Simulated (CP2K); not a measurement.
**AlSnH5O (SMILES [OH][SnH2][AlH2]): MNDO**

What is the energy change on altering one bond length of AlSnH5O at MNDO? 

Program for the calculation: CP2K 2026.2.

1 further run of the same task is left out (set aside as unsound or not needed).

### Step 1. Starting point

AlSnH5O has 8 atoms, charge 0, and is taken as a singlet. As SMILES, `[OH][SnH2][AlH2]`. Geometry: a rough force-field guess. This is one conformer, not always the lowest.

Bond lengths: O1–Sn2 1.939 Å, Sn2–Al3 2.620 Å, O1–H4 0.962 Å, Sn2–H5 1.765 Å, Sn2–H6 1.763 Å, Al3–H7 1.569 Å, Al3–H8 1.668 Å. Angles: O1–Sn2–Al3 107.2°, O1–Sn2–H5 109.8°, O1–Sn2–H6 110.7°, Al3–Sn2–H5 109.4°, Al3–Sn2–H6 110.2°, Sn2–O1–H4 104.0°, Sn2–Al3–H7 122.5°, Sn2–Al3–H8 119.0°, H5–Sn2–H6 109.5°, H7–Al3–H8 118.6°.

### Step 2. Energy and gradient at MNDO

The input, molecule.xyz:

```xyz
8

O     -2.039500     0.462400    -0.604100
Sn    -0.220200     0.953100    -0.147100
Al     1.003000    -1.231400     0.625300
H     -1.934700    -0.233500    -1.259400
H      0.595800     1.611800    -1.567000
H     -0.205200     2.149800     1.147400
H      0.284900    -2.625200     0.676800
H      2.608000    -1.144200     1.072200
```

The input, run.inp:

```
&GLOBAL
  PROJECT run
  RUN_TYPE ENERGY_FORCE
  PRINT_LEVEL MEDIUM
&END GLOBAL

&FORCE_EVAL
  METHOD QS
  &DFT
    &QS
      METHOD MNDO
      EPS_DEFAULT 1.0E-10
      &SE
        &COULOMB
          CUTOFF [angstrom] 50
          RC_RANGE [angstrom] 0
        &END COULOMB
        &EXCHANGE
          CUTOFF [angstrom] 50
          RC_RANGE [angstrom] 0
        &END EXCHANGE
      &END SE
    &END QS
    &POISSON
      PERIODIC NONE
      POISSON_SOLVER ANALYTIC
    &END POISSON
    &SCF
      SCF_GUESS ATOMIC
      EPS_SCF 1.0E-06
      MAX_SCF 50
      &OT
        MINIMIZER DIIS
        PRECONDITIONER FULL_ALL
      &END OT
      &OUTER_SCF
        EPS_SCF 1.0E-06
        MAX_SCF 8
      &END OUTER_SCF
    &END SCF
    &PRINT
      &MOMENTS
        PERIODIC F
        REFERENCE COM
        MAX_MOMENT 1
      &END MOMENTS
      &MO_CUBES
        NLUMO 3
        NHOMO -1
        WRITE_CUBE F
      &END MO_CUBES
      &HIRSHFELD OFF
      &END HIRSHFELD
    &END PRINT
  &END DFT
  &SUBSYS
    &CELL
      ABC 12.6 12.8 10.7
      PERIODIC NONE
    &END CELL
    &TOPOLOGY
      COORD_FILE_NAME molecule.xyz
      COORD_FILE_FORMAT XYZ
      &CENTER_COORDINATES
      &END CENTER_COORDINATES
    &END TOPOLOGY
  &END SUBSYS
  &PRINT
    &FORCES ON
    &END FORCES
  &END PRINT
&END FORCE_EVAL
```

Started as:

```console
$ OMP_NUM_THREADS=1 cp2k.psmp -i run.inp > run.out 2>&1
```

Log:

```text
CP2K| version string:                                       CP2K version 2026.2
[...]
 GLOBAL| Method name                                                        CP2K
[...]
 GLOBAL| Run type                                                   ENERGY_FORCE
[...]
                             - Atoms:                                          8
[...]
                             - Spherical basis functions:                     17
[...]
 Number of electrons:                                                         18
[...]
     1 OT DIIS     0.15E+00    0.0     0.53897122       -16.0453554307 -1.60E+01
[...]
     3 OT DIIS     0.15E+00    0.0     0.00000058       -19.5919214383 -1.78E-10
  *** SCF run converged in     3 steps ***
  Core-core repulsion energy [eV]:                            657.81096463697770
  Core Hamiltonian energy [eV]:                              -834.62083082642232
  Two-electron integral energy [eV]:                         -712.62685711351105
  Electronic energy [eV]:                                   -1190.93425938317773
  Total energy [eV]:                                         -533.12329474620014
  Atomic reference energy [eV]:                               534.66546483103593
  Heat of formation [kcal/mol]:                                35.56328982395235
[...]
 SE_DIPOLE| Moment [Debye]         -2.13119475       1.79042564      -0.14494705
 SE_DIPOLE| Derivative [a.u.]       0.00000000       0.00000000       0.00000000
 *** WARNING in qs_scf_post_se.F:140 :: Printing of MO cube files not ***
 *** implemented for Semi-Empirical method.                           ***
 ENERGY| Total FORCE_EVAL ( QS ) energy [hartree]            -19.591921438354056
 FORCES| Atomic forces [hartree/bohr]
 FORCES|   Atom     x               y               z               |f|
 FORCES|      1 -1.92993041E-02 -1.92621483E-02 -2.77690681E-02   3.89180503E-02
 FORCES|      2  7.07879610E-02  2.59016045E-02  1.94380589E-02   7.78438608E-02
 FORCES|      3  3.16408804E-02 -2.38038618E-02  1.43510904E-02   4.21155903E-02
 FORCES|      4 -1.31776694E-02  1.71841641E-02  1.49598513E-02   2.63200232E-02
 FORCES|      5 -2.59850650E-02 -1.14269521E-02  3.31919530E-02   4.36749881E-02
 FORCES|      6 -6.76119992E-03 -2.59337689E-02 -3.62186611E-02   4.50562493E-02
 FORCES|      7  1.72474925E-02  3.83502255E-02 -2.44692007E-03   4.21212917E-02
 FORCES|      8 -5.44530955E-02 -1.00926308E-03 -1.55063044E-02   5.66268814E-02
 FORCES| Sum     3.19189120E-16  8.32667268E-17 -4.16333634E-17
 FORCES| Total atomic force                                       3.32488163E-16
[...]
```

Wall time 1.1 s (1 thread of Intel Xeon 6975P-C (Granite Rapids), shared host); peak memory 0.19 GiB.

### Step 3. The distorted shape, same level

The input, molecule.xyz:

```xyz
8

O     -2.076184     0.705992    -0.374719
Sn    -0.256884     1.196692     0.082281
Al     0.966316    -0.987808     0.854681
H     -1.934700    -0.233500    -1.259400
H      0.559116     1.855392    -1.337619
H     -0.241884     2.393392     1.376781
H      0.248216    -2.381608     0.906181
H      2.571316    -0.900608     1.301581
```

The input, calc.inp:

```
&GLOBAL
 PROJECT calc
 RUN_TYPE ENERGY_FORCE
 PRINT_LEVEL MEDIUM
&END GLOBAL

&FORCE_EVAL
 METHOD QS
 &DFT
  &QS
   METHOD MNDO
   EPS_DEFAULT 1.0E-10
   &SE
    &COULOMB
     CUTOFF [angstrom] 50
     RC_RANGE [angstrom] 0
    &END COULOMB
    &EXCHANGE
     CUTOFF [angstrom] 50
     RC_RANGE [angstrom] 0
    &END EXCHANGE
   &END SE
  &END QS
  &POISSON
   PERIODIC NONE
   POISSON_SOLVER ANALYTIC
  &END POISSON
  &SCF
   SCF_GUESS ATOMIC
   EPS_SCF 1.0E-06
   MAX_SCF 50
   &OT
    MINIMIZER DIIS
    PRECONDITIONER FULL_ALL
   &END OT
   &OUTER_SCF
    EPS_SCF 1.0E-06
    MAX_SCF 8
   &END OUTER_SCF
  &END SCF
  &PRINT
   &MOMENTS
    PERIODIC F
    REFERENCE COM
    MAX_MOMENT 1
   &END MOMENTS
   &MO_CUBES
    NLUMO 3
    NHOMO -1
    WRITE_CUBE F
   &END MO_CUBES
   &HIRSHFELD OFF
   &END HIRSHFELD
  &END PRINT
 &END DFT
 &SUBSYS
  &CELL
   ABC 12.6 12.8 10.7
   PERIODIC NONE
  &END CELL
  &TOPOLOGY
   COORD_FILE_NAME molecule.xyz
   COORD_FILE_FORMAT XYZ
   &CENTER_COORDINATES
   &END CENTER_COORDINATES
  &END TOPOLOGY
 &END SUBSYS
 &PRINT
  &FORCES ON
  &END FORCES
 &END PRINT
&END FORCE_EVAL
```

Started as:

```console
$ OMP_NUM_THREADS=1 cp2k.psmp -i calc.inp > calc.out 2>&1
```

Log:

```text
CP2K| version string:                                       CP2K version 2026.2
[...]
 GLOBAL| Method name                                                        CP2K
[...]
 GLOBAL| Run type                                                   ENERGY_FORCE
[...]
                             - Atoms:                                          8
[...]
                             - Spherical basis functions:                     17
[...]
 Number of electrons:                                                         18
[...]
     1 OT DIIS     0.15E+00    0.0     0.49270964       -16.3273212226 -1.63E+01
[...]
     3 OT DIIS     0.15E+00    0.0     0.00000062       -19.5147506009 -1.66E-10
  *** SCF run converged in     3 steps ***
  Core-core repulsion energy [eV]:                            641.48874536877486
  Core Hamiltonian energy [eV]:                              -827.79042080821534
  Two-electron integral energy [eV]:                         -689.44338805160839
  Electronic energy [eV]:                                   -1172.51211483401948
  Total energy [eV]:                                         -531.02336946524463
  Atomic reference energy [eV]:                               534.66546483103593
  Heat of formation [kcal/mol]:                                83.98872104557711
[...]
 SE_DIPOLE| Moment [Debye]         -1.98216255       1.86061828      -0.01358610
 SE_DIPOLE| Derivative [a.u.]       0.00000000       0.00000000       0.00000000
 *** WARNING in qs_scf_post_se.F:140 :: Printing of MO cube files not ***
 *** implemented for Semi-Empirical method.                           ***
 ENERGY| Total FORCE_EVAL ( QS ) energy [hartree]            -19.514750600887112
 FORCES| Atomic forces [hartree/bohr]
 FORCES|   Atom     x               y               z               |f|
 FORCES|      1 -9.18505136E-03 -1.17417876E-01 -1.20067213E-01   1.68188758E-01
 FORCES|      2  6.66107543E-02  2.08535886E-02  1.44712021E-02   7.12831007E-02
 FORCES|      3  3.16507291E-02 -2.30531216E-02  1.44146512E-02   4.17252590E-02
 FORCES|      4 -1.95290700E-02  1.19832695E-01  1.11651795E-01   1.64946606E-01
 FORCES|      5 -2.56678045E-02 -1.15010649E-02  3.33979732E-02   4.36638901E-02
 FORCES|      6 -6.77494845E-03 -2.57504711E-02 -3.59120611E-02   4.47064069E-02
 FORCES|      7  1.72921090E-02  3.82446505E-02 -2.48552898E-03   4.20457867E-02
 FORCES|      8 -5.43967181E-02 -1.20840030E-03 -1.54708186E-02   5.65668577E-02
 FORCES| Sum    -2.15105711E-16 -1.80411242E-16 -1.52655666E-16
 FORCES| Total atomic force                                       3.19566011E-16
[...]
```

Wall time 1 s (1 thread of Intel Xeon 6975P-C (Granite Rapids), shared host); peak memory 0.19 GiB.

### Step 4. What came out

At MNDO:

```
                                                         quantity          value
                                        first shape: total energy   -19.59192 Eh
                                       first shape: dipole moment         2.79 D
           first shape: heat of formation at this unrelaxed shape  35.6 kcal/mol
                            first shape: largest force on an atom     4.003 eV/Å
                                    distorted shape: total energy   -19.51475 Eh
                                   distorted shape: dipole moment         2.72 D
       distorted shape: heat of formation at this unrelaxed shape  84.0 kcal/mol
                        distorted shape: largest force on an atom     8.649 eV/Å
energy change with the O1–H4 bond stretched from 0.962 to 1.298 Å       2.100 eV
```

In words: With the O1–H4 bond stretched from 0.962 to 1.298 Å the energy rises by 2.10 eV (48 kcal/mol). The first shape isn't relaxed at this level, so the change isn't measured from a minimum. The largest force (first shape) is 4.00 eV/Å: the shape isn't a stationary point for this species at this level.
